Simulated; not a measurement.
**C: a trial structure relaxed**

Aim: relax a trial structure of C and see where it ends.

Program: an electronic-structure code. Level of theory: DFT PBE, scalar-relativistic, plane waves, PAW. These are calculated values, not measurements.

### Step 1. Starting point

The structure is hexagonal, space group P6_522 (No. 179). Conventional cell: a = 4.191 Å, b = 4.191 Å, c = 3.797 Å, α = 90.00°, β = 90.00°, γ = 120.00°. Around C (site symmetry 1) lie 4 C at 1.49 to 1.55 Å.

Coordinates:

```xyz
12
Lattice="4.1914 0.0000 0.0000 -2.0957 3.6299 0.0000 0.0000 0.0000 3.7967" Properties=species:S:1:pos:R:3 pbc="T T T"
C     0.9149    1.0777    2.4656
C     2.8007    0.2535    1.2000
C     2.5715    2.2987    3.7312
C     1.1808    2.5522    0.5673
C    -0.7050    3.3764    3.0984
C    -0.4758    1.3312    1.8328
C    -1.1808    2.5522    1.3311
C     0.4758    1.3312    0.0655
C     0.7050    3.3764    2.5967
C     3.2765    1.0777    3.2295
C     1.6199    2.2987    1.9639
C     1.3907    0.2535    0.6983
```

A structure generator made this guess: 4-connected net of one element (P6_522, No. 179). The dimensions are guesses.

### Step 2. Probe: one point on a coarse mesh

Input file input.yaml:

```yaml
crystal:
  lattice:
    - [4.19141232, 0.0, 0.0]
    - [-2.09570616, 3.62986955, 0.0]
    - [0.0, 0.0, 3.7967124]
  atoms:
    - { symbol: C, position: [0.36672977, 0.29688742, 0.64940799] }
    - { symbol: C, position: [0.70311258, 0.06984235, 0.31607466] }
    - { symbol: C, position: [0.93015765, 0.63327023, 0.98274133] }
    - { symbol: C, position: [0.63327023, 0.70311258, 0.14940799] }
    - { symbol: C, position: [0.29688742, 0.93015765, 0.81607466] }
    - { symbol: C, position: [0.06984235, 0.36672977, 0.48274133] }
    - { symbol: C, position: [0.06984235, 0.70311258, 0.35059201] }
    - { symbol: C, position: [0.29688742, 0.36672977, 0.01725867] }
    - { symbol: C, position: [0.63327023, 0.93015765, 0.68392534] }
    - { symbol: C, position: [0.93015765, 0.29688742, 0.85059201] }
    - { symbol: C, position: [0.70311258, 0.63327023, 0.51725867] }
    - { symbol: C, position: [0.36672977, 0.06984235, 0.18392534] }
basis:
  ecutwfc: 420
kpoints:
  mp_grid: { grid: [6, 6, 4] }
hamiltonian:
  xc: pbe
scf:
  occupations: { method: gaussian, width: 0.1 }
  lower_state_search: "off"
output:
  forces: true
  stress: true
  eigenvalues: true
```

Run with:

```console
> dft run input.yaml --threads 1 --pin off --max-ram 2560MiB --backend cpu --events-out ev --progress --plain --runs-dir out
```

Output:

```text
Warning: RAYON_NUM_THREADS=1 ignored (pool sized by the plan → 1); use --threads N
Engine: dft, aarch64-unknown-linux-gnu
Pseudopotentials: kind: paw
Pseudopotential: C, paw, valence charge 4, recommended cutoff 420 eV (normal), C.paw
Functional definition: PBE
  parameter kappa = 0.804
  parameter beta = 0.06672455060314922
  exchange = pbe_x(kappa = kappa, mu = beta*pi^2/3)
  correlation = pbe_c(beta = beta)
Crystal: 12 atoms, lattice volume = 57.764 Å³
Basis set: ecut = 420 eV, 1135 PW (Γ), exchange–correlation on 60×60×54 points (8 copies of the dense FFT grid, shifted against one another)
Bands: 36, of which v1, the nominal top of the filled ones, is band 24 counted from 1 (23 counted from 0)
Symmetry: 12 space group operations
Space group: P6522 (ITA 179), of the structure as read, at distance tolerance 3.9e-5 Å
k-points: 21 of 144 (time reversal used)
Non-local potential: C, projectors of the file, l = 0: 2, l = 1: 2, l = 2: 1
PAW form: soft (Blöchl's): semilocal exchange-correlation on the pseudo side does not see the compensation charge
PAW one-centre angular grid: C, 110 points (default); XC on 64 Gauss nodes
Initial density: superposition of atomic densities (neutral atoms: chi_scale 0, normalization atom), corrected by the library's trained network
Initial wavefunctions: pseudopotential atomic-orbital guess
Functional: x = pbe(κ = 0.804, μ = 0.2195149727645171), c = pbe(β = 0.06672455060314922)
SCF iter   1: F=—  HF=-2988.522238 eV  |F-HF|=—  |Δ(HF+E_count)|=         —  Δρ=1.48e-2  dr2=7.87e-2  ethr=1.77e-3  ⟨swp⟩=5.4  Hψ=3521  notcnv=0  defer=37
preconditioner: auto → Resta (q_TF=auto, 2.645 Å⁻¹)  ε∞=5.1  [insulator: Δε(μ)=1.795 eV  Ē_g=16.678 eV  σ=0.100 eV  W_gap=1.00  n_scr=20 (ndim 8)  ℏωp=33.8 eV  f_vac=0.000  D(μ)=0.00/eV (n_scr^D=0)  ε∞_Penn≈5.1]
SCF iter   2: F=—  HF=-2988.508270 eV  |F-HF|=—  |Δ(HF+E_count)|=   1.40e-2  Δρ=8.08e-3  dr2=2.21e-2  ethr=1.64e-4  ⟨swp⟩=1.0  Hψ=924  notcnv=0  defer=44
SCF iter   3: F=—  HF=-2988.503849 eV  |F-HF|=—  |Δ(HF+E_count)|=   4.42e-3  Δρ=7.27e-4  dr2=1.41e-4  ethr=4.60e-5  ⟨swp⟩=2.0  Hψ=1005  notcnv=0  defer=3
automatic band count: iteration 3 solves 33 bands in place of 36: the levels show a gap, and the empty bands left out lie too high to hold charge; the band table lists the bands solved (type scf.n_extra_bands for more)
SCF iter   4: F=—  HF=-2988.503875 eV  |F-HF|=—  |Δ(HF+E_count)|=   2.54e-5  Δρ=9.22e-5  dr2=4.56e-6  ethr=2.94e-7  ⟨swp⟩=2.0  Hψ=1109  notcnv=0  defer=3
SCF iter   5: F=—  HF=-2988.503874 eV  |F-HF|=—  |Δ(HF+E_count)|=   9.79e-7  Δρ=2.91e-5  dr2=2.72e-7  ethr=9.49e-9  ⟨swp⟩=2.4  Hψ=1046  notcnv=0  defer=3
SCF iter   6: F=-2988.503874 eV  HF=-2988.503874 eV  |F-HF|=9.09e-10  |Δ(HF+E_count)|=   9.82e-8  Δρ=2.72e-6  dr2=2.07e-9  ethr=2.08e-10  ⟨swp⟩=8.8  Hψ=3003  notcnv=0
SCF 1 converged in 6 iterations: F = -2988.503874 eV  dr2 = 2.07e-9
SCF converged after 6 iterations
Free energy (F): -2988.503874 eV
Harris-Foulkes:  -2988.503874 eV  (|F-HF|=9.09e-10)
Internal energy: -2988.503874 eV  (E = F + TS)
E sigma→0 (E₀):  -2988.503874 eV
Fermi energy:    17.710538 eV
--- Per-component energies (eV) ---
  E_band       = 336.699275
  E_kinetic    = 1156.676091
  E_local      = -573.770808  (includes V_loc(G=0)·N_el)
  E_nonlocal   = 332.425449
  E_hartree    = 123.328569
  E_xc         = -597.810298
  E_vxc        = -743.467293  (∫ρ·V_xc dr)
  E_paw        = -1192.317817  (= ΣΔE_a)
  E_vpaw       = -81.821340  (= ΣTr[D̂ρ^β])
  E_aug_tail   = 0.000095  (compensation charges beyond the density's cutoff)
  E_ewald      = -2237.035156
  E_smearing   = -0.000000  (= −TS)
  E_closure    = 0.000000  (closes the sum)
  Σ components = -2988.503874   (vs F -2988.503874, Δ=0.00e0)
--- Forces (eV/Å), atoms counted from 1 ---
  atom   1  C     -0.84904590     0.96892781     0.15796901
  atom   2  C     -0.41459315    -1.21975922     0.15796901
  atom   3  C      1.26363904     0.25083141     0.15796901
  atom   4  C      0.84904590    -0.96892781     0.15796901
  atom   5  C      0.41459315     1.21975922     0.15796901
  atom   6  C     -1.26363904    -0.25083141     0.15796901
  atom   7  C     -0.84904590    -0.96892781    -0.15796901
  atom   8  C      1.26363904    -0.25083141    -0.15796901
  atom   9  C     -0.41459315     1.21975922    -0.15796901
  atom  10  C      0.84904590     0.96892781    -0.15796901
  atom  11  C     -1.26363904     0.25083141    -0.15796901
  atom  12  C      0.41459315    -1.21975922    -0.15796901
  max |Σ_I F_I| component: 2.22e-16 eV/Å
--- Stress (GPa, compression-positive) ---
       78.380269       0.000000      -0.000000
        0.000000      78.380269      -0.000000
        0.000000      -0.000000     134.947357
  P = ⅓ Tr σ = 97.2360 GPa (972.360 kbar)
--- Band table (eV; the first three rows and the last of 21) ---
  k-point 0: bands = ["-7.4926", "-0.9542", "-0.9542", "0.4072", "0.4072", "2.4822", "2.4822", "3.3671", "3.4227", "6.9069", "7.5262", "7.5262", "8.2097", "8.2097", "8.4289", "8.6496", "9.1641", "11.3683", "11.3683", "12.8401", "12.8401", "16.1040", "16.1040", "16.3095", "20.3395", "20.3395", "20.7904", "20.7904", "24.9191", "25.3486", "25.3486", "26.4449", "26.4450"]
  k-point 1: bands = ["-6.9958", "-3.2544", "0.3363", "0.8250", "0.8367", "1.6972", "3.4526", "3.4963", "4.7396", "4.9650", "5.2290", "6.3073", "6.3229", "8.3470", "8.8418", "10.6171", "10.9085", "12.2016", "12.6118", "13.7113", "15.0807", "15.5489", "15.8734", "16.0107", "18.9868", "21.4351", "21.6041", "21.8966", "23.6977", "24.1761", "25.5591", "25.9083", "26.0966"]
  k-point 2: bands = ["-5.5328", "-5.5328", "1.3515", "1.3515", "2.1079", "2.1079", "2.5825", "2.5825", "3.3850", "3.3850", "5.9962", "5.9962", "6.6675", "6.6675", "10.9631", "10.9631", "12.2885", "12.2885", "14.4382", "14.4382", "15.0509", "15.0509", "15.5860", "15.5860", "21.6897", "21.6897", "22.7001", "22.7001", "23.0497", "23.0497", "24.6314", "24.6314", "24.8329"]
  k-point 20: bands = ["-3.6070", "-3.6070", "-2.6276", "-2.6276", "-1.1237", "-1.1237", "5.5449", "5.5449", "6.0513", "6.0513", "6.6198", "6.6198", "10.9777", "10.9777", "11.6392", "11.6392", "11.7690", "11.7690", "13.0512", "13.0512", "13.5672", "13.5672", "13.7469", "13.7469", "19.5495", "19.5495", "20.4809", "20.4809", "22.2151", "22.2151", "23.7658", "23.7658", "26.1063"]
```

Run time: 3.3 s. Hardware: 1 thread of Arm Neoverse V2, shared host; peak memory 0.27 GiB.

The probe gives pressure 97.2 GPa, largest force 1.30 eV/Å, gap on this mesh 1.79 eV. A guess like this is first relaxed loosely on the coarse mesh.

[end of part 1 of 4]
